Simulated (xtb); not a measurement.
# C2H8SeSi2 (SMILES [SiH3]C1[SiH2]C[Se]1) at GFN2-xTB

Aim: an optimisation with harmonic vibrations of C2H8SeSi2. 

The calculation is run with xtb 6.7.1.

6 further runs of the same task are left out: 6 set aside as unsound or not needed.

### Step 1. The structure to begin with

C2H8SeSi2 has 13 atoms, charge 0, and is taken as a singlet. SMILES: `[SiH3]C1[SiH2]C[Se]1`. Geometry: a GFN2-xTB relaxation, a rough one for these elements and not checked as a minimum. The run starts from this shape.

Bond lengths: Si1–C2 1.902 Å, C2–Si3 1.916 Å, Si3–C4 1.913 Å, C2–Se5 2.014 Å, C4–Se5 1.986 Å, Si1–H6 1.464 Å, Si1–H7 1.462 Å, Si1–H8 1.466 Å, C2–H9 1.091 Å, Si3–H10 1.464 Å, Si3–H11 1.464 Å, C4–H12 1.087 Å, C4–H13 1.088 Å. Some angles: Si1–C2–Si3 120.6°, Si1–C2–Se5 111.9°, Si3–C2–Se5 92.4°, C2–Si3–C4 89.2°, Si3–C4–Se5 93.4°, C2–Se5–C4 84.5°, Si1–C2–H9 110.0°, Si3–C2–H9 112.7°, Se5–C2–H9 107.3°, C2–Si1–H6 109.4°.

### Step 2. An optimisation with harmonic vibrations at GFN2-xTB

The input, struc.xyz:

```xyz
13

Si    -1.76211000     0.85208000    -0.85731000
C     -0.72240000    -0.04205000     0.46011000
Si     0.71483000    -1.20114000    -0.05197000
C      1.95450000     0.04622000     0.69997000
Se     0.52191000     1.21948000     1.41672000
H     -2.61683000     1.84785000    -0.20924000
H     -0.86574000     1.49627000    -1.81650000
H     -2.57908000    -0.16834000    -1.52193000
H     -1.37493000    -0.48787000     1.21245000
H      0.87224000    -1.37024000    -1.49716000
H      0.70608000    -2.47722000     0.66594000
H      2.58589000    -0.31562000     1.50765000
H      2.56564000     0.60058000    -0.00872000
```

The run is started by

```bash
$ xtb struc.xyz --ohess vtight --gfn2 --uhf 0 | tee out.txt
```

Output:

```text
* xtb version 6.7.1
[...]
          :  # basis functions                  46          :
[...]
          :  # electrons                        30          :
[...]
          :  Hamiltonian                  GFN2-xTB          :
[...]
          :  net charge                          0          :
          :  unpaired electrons                  0          :
[...]
   *** convergence criteria satisfied after 14 iterations ***
[...]
   *** GEOMETRY OPTIMIZATION CONVERGED AFTER 17 ITERATIONS ***
[...]
   *** convergence criteria satisfied after 3 iterations ***
[...]
         ::                     SUMMARY                     ::
         :::::::::::::::::::::::::::::::::::::::::::::::::::::
         :: total energy             -14.951646389148 Eh    ::
         :: gradient norm              0.000037316060 Eh/a0 ::
         :: HOMO-LUMO gap              2.721330368530 eV    ::
         ::.................................................::
         :: SCC energy               -15.088988814586 Eh    ::
         :: -> isotropic ES            0.031822791517 Eh    ::
         :: -> anisotropic ES          0.002924404334 Eh    ::
         :: -> anisotropic XC          0.005952889942 Eh    ::
         :: -> dispersion             -0.011128408402 Eh    ::
         :: repulsion energy           0.137342425438 Eh    ::
         :: add. restraining           0.000000000000 Eh    ::
         :: total charge              -0.000000000000 e     ::
         :::::::::::::::::::::::::::::::::::::::::::::::::::::
[...]
        15        2.0000           -0.3447601              -9.3814 (HOMO)
        16                         -0.2447531              -6.6601 (LUMO)
[...]
     #   Z          covCN         q      C6AA      α(0)
     1  14 Si       3.719     0.454    98.208    18.974
     2   6 C        3.627    -0.193    24.798     7.174
     3  14 Si       4.073     0.489    96.944    18.827
     4   6 C        3.685    -0.125    23.111     6.883
     5  34 Se       2.461    -0.275   245.167    27.283
     6   1 H        0.918    -0.083     5.011     3.501
     7   1 H        0.919    -0.090     5.218     3.573
     8   1 H        0.918    -0.107     5.828     3.776
     9   1 H        0.925     0.019     2.755     2.596
    10   1 H        0.918    -0.084     5.045     3.513
    11   1 H        0.918    -0.074     4.726     3.400
    12   1 H        0.925     0.036     2.502     2.473
    13   1 H        0.925     0.033     2.540     2.492
[...]
molecular dipole:
                 x           y           z       tot (Debye)
 q only:       -0.158      -0.922      -0.950
   full:        0.064      -0.828      -0.667       2.708
molecular quadrupole (traceless):
[...]
          | TOTAL ENERGY              -14.951646389148 Eh   |
          | TOTAL ENTHALPY            -14.859755242771 Eh   |
          | TOTAL FREE ENERGY         -14.902992256413 Eh   |
          | GRADIENT NORM               0.000037317921 Eh/α |
[...]
```

Standard error:

```text
normal termination of xtb
```

Wall time 1.1 s (1 thread of Intel Xeon Platinum 8259CL at 2.50GHz (Skylake/Cascade Lake), shared host).

### Step 3. Results

At GFN2-xTB:

```
                      quantity          value
       total energy at the end   -14.95165 Eh
                 dipole moment         2.71 D
                   HOMO energy       -9.38 eV
                   LUMO energy       -6.66 eV
                 HOMO–LUMO gap        2.72 eV
             dispersion energy  -29.22 kJ/mol
mean polarisability (D4 model)    104.5 bohr³
    lowest harmonic wavenumber        34 cm⁻¹
   highest harmonic wavenumber      2997 cm⁻¹
             zero-point energy   216.4 kJ/mol
```

What this shows: At the final geometry: Bond lengths: Si1–C2 1.902 Å, C2–Si3 1.916 Å, Si3–C4 1.912 Å, C2–Se5 2.013 Å, C4–Se5 1.985 Å, Si1–H6 1.463 Å, Si1–H7 1.463 Å, Si1–H8 1.466 Å, C2–H9 1.091 Å, Si3–H10 1.464 Å, Si3–H11 1.464 Å, C4–H12 1.087 Å, C4–H13 1.088 Å. Some angles: Si1–C2–Si3 120.2°, Si1–C2–Se5 111.3°, Si3–C2–Se5 92.2°, C2–Si3–C4 89.1°, Si3–C4–Se5 93.2°, C2–Se5–C4 84.4°, Si1–C2–H9 110.3°, Si3–C2–H9 113.2°, Se5–C2–H9 107.7°, C2–Si1–H6 109.4°. All 33 modes are real, so the shape is a minimum at this level.
